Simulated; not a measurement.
# TbAuO3: what a guessed cell relaxes into, part 2 of 4

Aim: relax a trial structure of TbAuO3 and see where it ends.

DFT PBE, scalar-relativistic, plane waves, PAW; 4f electrons in the core of a trivalent norm-conserving potential.

### 4 Coarse relaxation

File input.yaml:

```yaml
crystal:
  lattice:
    - [3.86327239, 0.0, 0.0]
    - [0.0, 3.86327239, 0.0]
    - [0.0, 0.0, 4.01866436]
  atoms:
    - { symbol: Tb, position: [0.5, 0.5, 0.5] }
    - { symbol: Au, position: [0.0, 0.0, 0.0] }
    - { symbol: O, position: [0.0, 0.0, 0.5] }
    - { symbol: O, position: [0.5, 0.0, 0.0] }
    - { symbol: O, position: [0.0, 0.5, 0.0] }
basis:
  ecutwfc: 690
kpoints:
  mp_grid: { grid: [4, 4, 4] }
hamiltonian:
  xc: pbe
  pseudopotentials:
    kind: paw
    paw: { Tb: "pseudopotentials/pbe/nc/lanthanide_3plus/Tb.nc.paw" }
scf:
  occupations: { method: gaussian, width: 0.1 }
  lower_state_search: "off"
output:
  forces: true
  stress: true
  eigenvalues: true
relax:
  adjacent_minimum: "off"
  f_tol: 0.04
  max_steps: 70
  cell: { stress_tol: 0.4 }
```

Command:

```
$ dft run input.yaml --threads 1 --pin off --max-ram 2560MiB --backend cpu --events-out ev --progress --plain --runs-dir out
```

The log of the run:

```text
Warning: RAYON_NUM_THREADS=1 ignored (pool sized by the plan → 1); use --threads N
Tb: read from a norm-conserving record beside PAW files; such a site has no one-centre terms, and under a hybrid no exact exchange with its core (scaled_semilocal), whatever hamiltonian.pseudopotentials.frozen_core_exchange says
Engine: dft, aarch64-unknown-linux-gnu
Pseudopotentials: kind: paw
Pseudopotential: Tb, nc, valence charge 11, recommended cutoff 680.284656 eV (normal), <dir>
Pseudopotential: Au, paw, valence charge 19, recommended cutoff 420 eV (normal), Au.paw
Pseudopotential: O, paw, valence charge 6, recommended cutoff 420 eV (normal), O.paw
Functional definition: PBE
  parameter kappa = 0.804
  parameter beta = 0.06672455060314922
  exchange = pbe_x(kappa = kappa, mu = beta*pi^2/3)
  correlation = pbe_c(beta = beta)
Crystal: 5 atoms, lattice volume = 59.978 Å³
Basis set: ecut = 690 eV, 2469 PW (Γ), exchange–correlation on 72×72×72 points (8 copies of the dense FFT grid, shifted against one another)
Bands: 29, of which v1, the nominal top of the filled ones, is band 24 counted from 1 (23 counted from 0)
Symmetry: 16 space group operations
Space group: P4/mmm (ITA 123), of the structure as read, at distance tolerance 3.9e-5 Å
k-points: 18 of 64
Non-local potential: Tb, projectors of the file, l = 0: 2, l = 1: 2, l = 2: 2, l = 3: 1
Non-local potential: Au, projectors of the file, l = 0: 3, l = 1: 2, l = 2: 2, l = 3: 1
Non-local potential: O, projectors of the file, l = 0: 2, l = 1: 2, l = 2: 1
PAW form: soft (Blöchl's): semilocal exchange-correlation on the pseudo side does not see the compensation charge
PAW one-centre angular grid: Au, 590 points (default); XC on 64 Gauss nodes
PAW one-centre angular grid: O, 110 points (default); XC on 64 Gauss nodes
Initial density: superposition of atomic densities (chi_scale 0.1, normalization cell, long waves kept (reshape's long-wave potential 0.02 eV rms))
Initial wavefunctions: pseudopotential atomic-orbital guess
Functional: x = pbe(κ = 0.804, μ = 0.2195149727645171), c = pbe(β = 0.06672455060314922)
SCF iter   1: F=—  HF=-16011.847023 eV  |F-HF|=—  |Δ(HF+E_count)|=         —  Δρ=1.21e-1  dr2=9.79e0  ethr=3.10e-3  ⟨swp⟩=6.1  Hψ=2105  notcnv=0
preconditioner: auto → Resta (q_TF=auto, 2.629 Å⁻¹)  ε∞=5.3  [insulator: Δε(μ)=0.136 eV  Ē_g=14.312 eV  σ=0.100 eV  W_gap=0.64  n_scr=18 (ndim 8)  ℏωp=29.6 eV  f_vac=0.000  D(μ)=1.98/eV (n_scr^D=18)  ε∞_Penn≈5.3]
SCF iter   2: F=—  HF=-16009.345302 eV  |F-HF|=—  |Δ(HF+E_count)|=    2.50e0  Δρ=4.60e-2  dr2=8.41e-1  ethr=3.10e-3  ⟨swp⟩=3.0  Hψ=1249  notcnv=0  defer=13
preconditioner: auto → Kerker (q_TF=auto, 2.629 Å⁻¹)  [metal: Δε(μ)=0.085 eV  Ē_g=13.502 eV  σ=0.100 eV  W_gap=0.40  n_scr=18 (ndim 8)  ℏωp=29.6 eV  f_vac=0.000  D(μ)=2.65/eV (n_scr^D=26)]
SCF iter   3: F=—  HF=-16009.177784 eV  |F-HF|=—  |Δ(HF+E_count)|=   1.68e-1  Δρ=2.27e-2  dr2=3.61e-1  ethr=1.75e-3  ⟨swp⟩=2.2  Hψ=839  notcnv=0  defer=12
SCF iter   4: F=—  HF=-16009.076905 eV  |F-HF|=—  |Δ(HF+E_count)|=   1.01e-1  Δρ=5.66e-3  dr2=1.23e-2  ethr=7.52e-4  ⟨swp⟩=3.2  Hψ=1024  notcnv=0  defer=12
SCF iter   5: F=—  HF=-16009.077735 eV  |F-HF|=—  |Δ(HF+E_count)|=   8.30e-4  Δρ=4.29e-3  dr2=1.34e-2  ethr=2.57e-5  ⟨swp⟩=2.8  Hψ=856  notcnv=0  defer=12
SCF iter   6: F=—  HF=-16009.075932 eV  |F-HF|=—  |Δ(HF+E_count)|=   1.80e-3  Δρ=1.02e-3  dr2=4.55e-4  ethr=2.57e-5  ⟨swp⟩=2.1  Hψ=690  notcnv=0  defer=12
SCF iter   7: F=—  HF=-16009.075971 eV  |F-HF|=—  |Δ(HF+E_count)|=   3.89e-5  Δρ=2.10e-4  dr2=2.65e-5  ethr=9.47e-7  ⟨swp⟩=2.9  Hψ=1002  notcnv=0  defer=12
SCF iter   8: F=—  HF=-16009.075916 eV  |F-HF|=—  |Δ(HF+E_count)|=   5.46e-5  Δρ=1.75e-4  dr2=3.25e-5  ethr=5.52e-8  ⟨swp⟩=2.4  Hψ=850  notcnv=0  defer=11
SCF iter   9: F=—  HF=-16009.075913 eV  |F-HF|=—  |Δ(HF+E_count)|=   2.99e-6  Δρ=3.02e-5  dr2=1.02e-6  ethr=5.52e-8  ⟨swp⟩=1.7  Hψ=548  notcnv=0  defer=11
SCF iter  10: F=-16009.075913 eV  HF=-16009.075913 eV  |F-HF|=4.64e-8  |Δ(HF+E_count)|=   1.11e-7  Δρ=9.76e-6  dr2=9.84e-8  ethr=2.08e-10  ⟨swp⟩=8.4  Hψ=2778  notcnv=0
SCF 1 converged in 10 iterations: F = -16009.075913 eV  dr2 = 9.84e-8
relax step   1: F+E_penalty+E_count = -16009.07591329 eV  Δ(F+E_penalty+E_count) = +0.000e0 eV  max|allowed force component| = 1.053e-29 eV/Å  Δτ_max = 0.0000 Å  P = +31.399 GPa  Ω = 59.978 Å³  (10 SCF iters, dr2 threshold 1.00e-7 eV, accepted)
Crystal: 5 atoms, lattice volume = 68.584 Å³
Basis set: ecut = 690 eV, 2835 PW (Γ), exchange–correlation on 72×72×72 points (8 copies of the dense FFT grid, shifted against one another)
Initial density: handed on by an earlier stage of this run
Initial wavefunctions: those handed on with the density
iter 1 solved again at ethr=5.44e-4 eV; its pass at ethr=3.10e-3 eV (dr2=2.61e-1 eV) is discarded
SCF iter   1: F=—  HF=-16009.960217 eV  |F-HF|=—  |Δ(HF+E_count)|=         —  Δρ=2.03e-2  dr2=2.66e-1  ethr=5.44e-4  ⟨swp⟩=1.1  Hψ=3052  notcnv=0
preconditioner: auto → Resta (q_TF=auto, 2.571 Å⁻¹)  ε∞=6.1  [insulator: Δε(μ)=0.122 eV  Ē_g=12.248 eV  σ=0.100 eV  W_gap=0.61  n_scr=18 (ndim 8)  ℏωp=27.6 eV  f_vac=0.000  D(μ)=2.74/eV (n_scr^D=26)  ε∞_Penn≈6.1]
SCF iter   2: F=—  HF=-16009.907904 eV  |F-HF|=—  |Δ(HF+E_count)|=   5.23e-2  Δρ=6.98e-3  dr2=4.25e-2  ethr=5.44e-4  ⟨swp⟩=2.0  Hψ=783  notcnv=0
SCF iter   3: F=—  HF=-16009.898775 eV  |F-HF|=—  |Δ(HF+E_count)|=   9.13e-3  Δρ=2.11e-3  dr2=3.67e-3  ethr=8.86e-5  ⟨swp⟩=2.2  Hψ=813  notcnv=0
SCF iter   4: F=—  HF=-16009.898319 eV  |F-HF|=—  |Δ(HF+E_count)|=   4.55e-4  Δρ=3.89e-4  dr2=6.56e-5  ethr=7.64e-6  ⟨swp⟩=2.8  Hψ=1041  notcnv=0
SCF iter   5: F=—  HF=-16009.898481 eV  |F-HF|=—  |Δ(HF+E_count)|=   1.62e-4  Δρ=7.95e-5  dr2=3.50e-6  ethr=1.37e-7  ⟨swp⟩=2.5  Hψ=910  notcnv=0
SCF iter   6: F=-16009.898483 eV  HF=-16009.898483 eV  |F-HF|=2.13e-8  |Δ(HF+E_count)|=   2.36e-6  Δρ=2.24e-5  dr2=2.43e-7  ethr=1.04e-9  ⟨swp⟩=8.4  Hψ=2529  notcnv=0
the search or the solves at the SCF's close seem to have found levels that the self-consistency loop had missed (the run counts 2). By its estimate they hold under 1e-12 electrons; where the run keeps them, the occupations were computed again with them
SCF 2 converged in 6 iterations: F = -16009.898483 eV  dr2 = 2.43e-7
relax step   2: F+E_penalty+E_count = -16009.89848294 eV  Δ(F+E_penalty+E_count) = -8.226e-1 eV  max|allowed force component| = 7.770e-30 eV/Å  Δτ_max = 0.0000 Å  P = +2.387 GPa  Ω = 68.584 Å³  energy of the carried Pulay correction = -5.671e-4 eV  (6 SCF iters, dr2 threshold 5.00e-7 eV, accepted)
Crystal: 5 atoms, lattice volume = 69.407 Å³
Basis set: ecut = 690 eV, 2875 PW (Γ), exchange–correlation on 72×72×72 points (8 copies of the dense FFT grid, shifted against one another)
iter 1 solved again at ethr=3.43e-6 eV; its pass at ethr=3.10e-3 eV (dr2=1.65e-3 eV) is discarded
SCF iter   1: F=—  HF=-16009.906098 eV  |F-HF|=—  |Δ(HF+E_count)|=         —  Δρ=1.57e-3  dr2=1.62e-3  ethr=3.43e-6  ⟨swp⟩=2.6  Hψ=2678  notcnv=0
preconditioner: auto → Resta (q_TF=auto, 2.566 Å⁻¹)  ε∞=6.1  [insulator: Δε(μ)=0.109 eV  Ē_g=12.156 eV  σ=0.100 eV  W_gap=0.54  n_scr=18 (ndim 8)  ℏωp=27.5 eV  f_vac=0.000  D(μ)=2.86/eV (n_scr^D=26)  ε∞_Penn≈6.1]
SCF iter   2: F=—  HF=-16009.905789 eV  |F-HF|=—  |Δ(HF+E_count)|=   3.09e-4  Δρ=5.54e-4  dr2=2.68e-4  ethr=3.38e-6  ⟨swp⟩=2.2  Hψ=718  notcnv=0
SCF iter   3: F=—  HF=-16009.905891 eV  |F-HF|=—  |Δ(HF+E_count)|=   1.02e-4  Δρ=1.59e-4  dr2=1.95e-5  ethr=5.58e-7  ⟨swp⟩=2.5  Hψ=769  notcnv=0
iter 4 did not close the SCF: its close was put off for the readings that it lacked (scf_convergence_deferred on its scf_iter line)
SCF iter   4: F=-16009.905890 eV  HF=-16009.905890 eV  |F-HF|=1.53e-7  |Δ(HF+E_count)|=   1.62e-6  Δρ=2.94e-5  dr2=3.95e-7  ethr=4.06e-8  ⟨swp⟩=2.9  Hψ=1022  notcnv=0
iter 5 did not close the SCF: its close was put off for the readings that it lacked (scf_convergence_deferred on its scf_iter line)
SCF iter   5: F=-16009.905890 eV  HF=-16009.905890 eV  |F-HF|=2.22e-9  |Δ(HF+E_count)|=   2.17e-7  Δρ=7.76e-6  dr2=3.79e-8  ethr=8.22e-10  ⟨swp⟩=2.6  Hψ=809  notcnv=0
SCF iter   6: F=-16009.905890 eV  HF=-16009.905890 eV  |F-HF|=2.89e-10  |Δ(HF+E_count)|=   1.77e-8  Δρ=1.73e-6  dr2=1.32e-9  ethr=7.89e-11  ⟨swp⟩=2.9  Hψ=1755  notcnv=0
SCF 3 converged in 6 iterations: F = -16009.905890 eV  dr2 = 1.32e-9
relax step   3: F+E_penalty+E_count = -16009.90588989 eV  Δ(F+E_penalty+E_count) = -7.407e-3 eV  max|allowed force component| = 6.847e-29 eV/Å  Δτ_max = 0.0000 Å  P = +0.520 GPa  Ω = 69.407 Å³  energy of the carried Pulay correction = -6.173e-4 eV  (6 SCF iters, dr2 threshold 5.00e-7 eV, accepted)
Crystal: 5 atoms, lattice volume = 69.647 Å³
iter 1 solved again at ethr=2.64e-7 eV; its pass at ethr=3.10e-3 eV (dr2=1.27e-4 eV) is discarded
SCF iter   1: F=—  HF=-16009.906167 eV  |F-HF|=—  |Δ(HF+E_count)|=         —  Δρ=4.45e-4  dr2=1.33e-4  ethr=2.64e-7  ⟨swp⟩=2.8  Hψ=2537  notcnv=0
preconditioner: auto → Resta (q_TF=auto, 2.564 Å⁻¹)  ε∞=6.1  [insulator: Δε(μ)=0.113 eV  Ē_g=12.133 eV  σ=0.100 eV  W_gap=0.56  n_scr=18 (ndim 8)  ℏωp=27.4 eV  f_vac=0.000  D(μ)=2.84/eV (n_scr^D=26)  ε∞_Penn≈6.1]
SCF iter   2: F=—  HF=-16009.906310 eV  |F-HF|=—  |Δ(HF+E_count)|=   1.43e-4  Δρ=1.55e-4  dr2=2.09e-5  ethr=2.64e-7  ⟨swp⟩=2.2  Hψ=723  notcnv=0
SCF iter   3: F=—  HF=-16009.906306 eV  |F-HF|=—  |Δ(HF+E_count)|=   4.30e-6  Δρ=4.66e-5  dr2=1.83e-6  ethr=4.35e-8  ⟨swp⟩=2.7  Hψ=773  notcnv=0
iter 4 did not close the SCF: its close was put off for the readings that it lacked (scf_convergence_deferred on its scf_iter line)
SCF iter   4: F=-16009.906306 eV  HF=-16009.906306 eV  |F-HF|=1.28e-8  |Δ(HF+E_count)|=   1.95e-7  Δρ=8.37e-6  dr2=3.11e-8  ethr=3.82e-9  ⟨swp⟩=2.2  Hψ=826  notcnv=0
iter 5 did not close the SCF: its close was put off for the readings that it lacked (scf_convergence_deferred on its scf_iter line)
SCF iter   5: F=-16009.906306 eV  HF=-16009.906306 eV  |F-HF|=9.53e-10  |Δ(HF+E_count)|=   1.76e-8  Δρ=2.03e-6  dr2=3.90e-9  ethr=6.48e-11  ⟨swp⟩=2.3  Hψ=867  notcnv=0
SCF iter   6: F=-16009.906306 eV  HF=-16009.906306 eV  |F-HF|=8.00e-11  |Δ(HF+E_count)|=  6.95e-10  Δρ=6.33e-7  dr2=3.46e-10  ethr=8.12e-12  ⟨swp⟩=2.2  Hψ=1625  notcnv=0
SCF 4 converged in 6 iterations: F = -16009.906306 eV  dr2 = 3.46e-10
relax step   4: F+E_penalty+E_count = -16009.90630584 eV  Δ(F+E_penalty+E_count) = -4.159e-4 eV  max|allowed force component| = 2.564e-30 eV/Å  Δτ_max = 0.0000 Å  P = +0.000 GPa  Ω = 69.647 Å³  energy of the carried Pulay correction = -6.317e-4 eV  (6 SCF iters, dr2 threshold 5.00e-7 eV, accepted)
Basis set: ecut = 690 eV, 2875 PW (Γ), exchange–correlation on 72×72×80 points (8 copies of the dense FFT grid, shifted against one another)
Initial wavefunctions: pseudopotential atomic-orbital guess (no wavefunctions were taken with the density)
iter 1 solved again at ethr=1.07e-7 eV; its pass at ethr=3.10e-3 eV (dr2=5.14e-5 eV) is discarded
SCF iter   1: F=—  HF=-16009.899835 eV  |F-HF|=—  |Δ(HF+E_count)|=         —  Δρ=1.20e-3  dr2=2.17e-5  ethr=1.07e-7  ⟨swp⟩=4.7  Hψ=3750  notcnv=0
preconditioner: auto → Resta (q_TF=auto, 2.564 Å⁻¹)  ε∞=6.1  [insulator: Δε(μ)=0.114 eV  Ē_g=12.133 eV  σ=0.100 eV  W_gap=0.57  n_scr=18 (ndim 8)  ℏωp=27.4 eV  f_vac=0.000  D(μ)=2.84/eV (n_scr^D=26)  ε∞_Penn≈6.1]
SCF iter   2: F=—  HF=-16009.906425 eV  |F-HF|=—  |Δ(HF+E_count)|=   6.59e-3  Δρ=6.03e-4  dr2=5.12e-6  ethr=4.51e-8  ⟨swp⟩=2.5  Hψ=775  notcnv=0
SCF iter   3: F=—  HF=-16009.908325 eV  |F-HF|=—  |Δ(HF+E_count)|=   1.90e-3  Δρ=2.18e-4  dr2=8.42e-7  ethr=1.07e-8  ⟨swp⟩=2.2  Hψ=748  notcnv=0
SCF iter   4: F=—  HF=-16009.908594 eV  |F-HF|=—  |Δ(HF+E_count)|=   2.69e-4  Δρ=6.22e-6  dr2=1.07e-8  ethr=1.75e-9  ⟨swp⟩=2.2  Hψ=831  notcnv=0
SCF iter   5: F=—  HF=-16009.908594 eV  |F-HF|=—  |Δ(HF+E_count)|=   1.03e-7  Δρ=1.90e-6  dr2=4.37e-9  ethr=2.23e-11  ⟨swp⟩=3.2  Hψ=1043  notcnv=0
SCF iter   6: F=-16009.908594 eV  HF=-16009.908594 eV  |F-HF|=5.75e-10  |Δ(HF+E_count)|=  1.60e-10  Δρ=9.32e-7  dr2=9.18e-10  ethr=6.67e-12  ⟨swp⟩=5.2  Hψ=1850  notcnv=0
SCF 5 converged in 6 iterations: F = -16009.908594 eV  dr2 = 9.18e-10
relax step   5: F+E_penalty+E_count = -16009.90859362 eV  Δ(F+E_penalty+E_count) = -2.288e-3 eV  max|allowed force component| = 7.336e-30 eV/Å  Δτ_max = 0.0000 Å  P = +0.072 GPa  Ω = 69.647 Å³  stress off target by 1.84e-1 GPa  SCF on the basis re-selected at this cell (its energy is not comparable with the rows above)  (6 SCF iters)
basis re-selected at this cell: Δ(F+E_penalty+E_count) = -2.288e-3 eV, ΔP = +0.072 GPa vs the last step (what re-selecting the basis moved, of the pressure what is left beyond the Pulay correction that the steps carried, after the strain that the cell walked since its last selection, with what the two solves' SCF thresholds leave and, on support functions, any second-order correction that the steps lacked; it is no measure of the basis error at this ecutwfc). The dense FFT grid was sized anew with the basis: this SCF ran on 36×36×40 points, the steps before it on 36×36×36, so part of this shift can come from that change (see relax.cell in the input reference). This SCF's stress stands 1.84e-1 GPa from its target on what of the cell is left free (relax.cell.stress_tol is 4.00e-1 GPa) and its largest allowed force component is 7.34e-30 eV/Å (relax.f_tol is 4.00e-2 eV/Å): within both
SCF converged after 6 iterations
Free energy (F): -16009.908594 eV
Harris-Foulkes:  -16009.908594 eV  (|F-HF|=5.75e-10)
Internal energy: -16009.894363 eV  (E = F + TS)
E sigma→0 (E₀):  -16009.901478 eV
Entropy (-TS):   -0.014230 eV (-2.846 meV/atom)
Fermi energy:    13.409635 eV
--- Per-component energies (eV) ---
  E_band       = -415.425168
  E_kinetic    = 1398.009000
  E_local      = -4127.975271  (includes V_loc(G=0)·N_el)
  E_nonlocal   = 251.272081
  E_hartree    = 1640.129977
  E_xc         = -740.223435
  E_vxc        = -751.852538  (∫ρ·V_xc dr)
  E_paw        = -10178.727556  (= ΣΔE_a)
  E_vpaw       = -465.140846  (= ΣTr[D̂ρ^β])
  E_aug_tail   = 0.000812  (compensation charges beyond the density's cutoff)
  E_ewald      = -4252.379972
  E_smearing   = -0.014230  (= −TS)
  E_closure    = 0.000000  (closes the sum)
  Σ components = -16009.908594   (vs F -16009.908594, Δ=0.00e0)
--- Forces (eV/Å), atoms counted from 1 ---
  atom   1  Tb    -0.00000000     0.00000000     0.00000000
  atom   2  Au     0.00000000     0.00000000     0.00000000
  atom   3  O     -0.00000000     0.00000000     0.00000000
  atom   4  O      0.00000000    -0.00000000     0.00000000
  atom   5  O     -0.00000000     0.00000000     0.00000000
  max |Σ_I F_I| component: 1.06e-29 eV/Å
--- Stress (GPa, compression-positive) ---
        0.016476       0.000000       0.000000
        0.000000       0.016476       0.000000
        0.000000       0.000000       0.184066
  P = ⅓ Tr σ = 0.0723 GPa (0.723 kbar)
--- Band table (eV; the first three rows and the last of 18) ---
  k-point 0: bands = ["-93.4609", "-45.0289", "-45.0289", "-44.7510", "-35.2574", "-11.7477", "-11.7007", "-11.7007", "-6.9005", "-5.9860", "-5.5881", "7.2137", "7.2137", "7.2889", "7.9661", "8.0897", "8.0897", "9.4747", "9.6181", "9.6181", "9.8609", "9.8609", "9.9458", "9.9959", "10.0957", "13.1874", "13.4469", "13.5965", "15.2529"]
  k-point 1: bands = ["-93.4609", "-45.0288", "-45.0288", "-44.7515", "-35.2566", "-11.8035", "-11.6976", "-11.6976", "-6.7335", "-5.9753", "-5.5059", "5.9758", "7.1375", "7.1375", "7.5862", "7.5862", "7.9909", "8.3399", "9.0080", "9.6111", "9.6111", "10.1009", "10.4647", "10.4647", "12.0372", "13.9776", "14.0246", "14.9967", "15.2682"]
  k-point 2: bands = ["-93.4609", "-45.0288", "-45.0288", "-44.7519", "-35.2557", "-11.8577", "-11.6945", "-11.6945", "-6.5594", "-5.9645", "-5.4207", "4.9633", "7.0610", "7.0610", "7.2575", "7.2575", "7.8242", "8.0161", "8.6475", "9.5158", "9.5158", "10.1034", "11.0160", "11.0160", "12.7171", "14.6143", "14.7012", "15.1915", "16.2109"]
  k-point 17: bands = ["-93.4609", "-45.0305", "-45.0305", "-44.7516", "-35.2495", "-11.7875", "-11.7810", "-11.7810", "-5.7262", "-5.7262", "-5.3657", "3.9929", "4.0658", "5.0006", "5.4317", "5.7816", "5.7816", "10.4830", "10.4830", "10.5765", "11.3330", "11.3330", "11.4137", "14.3675", "14.3675", "14.5315", "15.6030", "15.8588", "16.1820"]
--- Relaxed structure (4 steps of the walk, 4 accepted, 1 SCFs on fresh bases) ---
  F+E_penalty+E_count = -16009.90859362 eV   max|allowed force component| = 7.336e-30 eV/Å   (the final SCF, on the basis selected at the relaxed cell)
  cell:  # Å, volume = 69.6465 Å³
    - [4.052456741809554, -1.7107013314580728e-33, 0.0]
    - [-1.7107013314580728e-33, 4.052456741809554, 0.0]
    - [0.0, 0.0, 4.240944758769305]
  atoms:
    - { symbol: Tb, position: [0.5, 0.5, 0.5] }
    - { symbol: Au, position: [4.895407727517141e-35, -5.4696341125409066e-36, 0.0] }
    - { symbol: O, position: [1.1650052898362608e-35, 7.740737195318239e-37, 0.5] }
    - { symbol: O, position: [0.5, -2.3173527704223887e-36, 0.0] }
    - { symbol: O, position: [-3.529338006129535e-35, 0.5, 0.0] }
```

Wall time 26 s (1 thread of Arm Neoverse V1, shared host); peak memory 0.33 GiB.

Relaxation path:

```
step  energy from step 1 (eV/cell)  largest force component (eV/Å)  pressure (GPa)  volume (Å³)
   1                        0.0000                          0.0000           31.40        59.98
   2                       -0.8226                          0.0000            2.39        68.58
   3                       -0.8300                          0.0000            0.52        69.41
   4                       -0.8304                          0.0000            0.00        69.65
   5                       -0.8327                          0.0000            0.07        69.65
```

Step 1 is the start. Step 5 repeats the geometry before it on a plane-wave basis chosen anew for that cell, so its energy need not be comparable with the rows above.

|  | before | after | change |
| --- | --- | --- | --- |
| a (Å) | 3.863 | 4.052 | +4.9 % |
| b (Å) | 3.863 | 4.052 | +4.9 % |
| c (Å) | 4.019 | 4.241 | +5.5 % |
| volume (Å³/atom) | 12.00 | 13.93 | +16.1 % |
| shortest distance (Å) | 1.932 | 2.026 | +4.9 % |
| space group (0.01 Å) | P4/mmm | P4/mmm | same |

Forces and stress were held to the start's 16 operations: a distortion of lower symmetry was not tested.

### 5 Spin check on a coarse mesh

File input.yaml:

```yaml
crystal:
  lattice:
    - [4.0524567418, 0.0, 0.0]
    - [0.0, 4.0524567418, 0.0]
    - [0.0, 0.0, 4.2409447588]
  atoms:
    - { symbol: Tb, position: [0.5, 0.5, 0.5] }
    - { symbol: Au, position: [0.0, 0.0, 0.0], spin: 1.0 }
    - { symbol: O, position: [0.0, 0.0, 0.5] }
    - { symbol: O, position: [0.5, 0.0, 0.0] }
    - { symbol: O, position: [0.0, 0.5, 0.0] }
basis:
  ecutwfc: 690
kpoints:
  mp_grid: { grid: [4, 4, 4] }
hamiltonian:
  xc: pbe
  pseudopotentials:
    kind: paw
    paw: { Tb: "pseudopotentials/pbe/nc/lanthanide_3plus/Tb.nc.paw" }
scf:
  occupations: { method: gaussian, width: 0.1 }
  lower_state_search: "off"
output:
  forces: true
  stress: true
  eigenvalues: true
  populations: true
magnetization:
  spin_polarized: true
```

Command:

```
$ dft run input.yaml --threads 1 --pin off --max-ram 2560MiB --backend cpu --events-out ev --progress --plain --runs-dir out
```

The log of the run (excerpt; [...] marks lines left out):

```text
[...]
SCF converged after 17 iterations
Magnetization: 0.2078 μB (24.1039 up, 23.8961 down)
Absolute magnetization: 0.2224 μB (∫|ρ↑−ρ↓|, with the PAW one-centre terms)
Spin contamination: 0.0017 ħ² per cell (⟨S²⟩ above its minimum at these occupations)
[...]
        0.000000       0.101690       0.000000
        0.000000       0.000000       0.044615
  P = ⅓ Tr σ = 0.0827 GPa (0.827 kbar)
--- Band table (eV; the first three rows and the last of 36) ---
[...]
--- Löwdin populations: 5 sites ---
  site symbol       q [e]    m [muB]
     0     Tb      9.7771    -0.0062
     1     Au     17.5694     0.0898
     2      O      6.8115     0.0814
     3      O      6.7962     0.0205
     4      O      6.7962     0.0205
  spilling = 0.005198 (of n_electrons = 48.000000)
```

Wall time 22 s (1 thread of Arm Neoverse V1, shared host); peak memory 0.39 GiB.

Per atom:

| atom | moment in the atom's sphere (μB) | Löwdin electrons |
| --- | --- | --- |
| Tb1 | 0.00 | 9.78 |
| Au2 | 0.09 | 17.57 |
| O3 | 0.07 | 6.81 |
| O4 | 0.02 | 6.80 |
| O5 | 0.02 | 6.80 |

The Löwdin counts miss 0.25 of the 48 electrons, which the atomic orbitals do not span, so they are no charges.

The same cell is solved with trial moments on Au. The largest site moment that stays is 0.09 μB and the cell's total 0.21 μB. The workflow keeps spin only above 0.25 μB on a site, so the next run goes without spin.

(Part 2 of 4 ends here.)
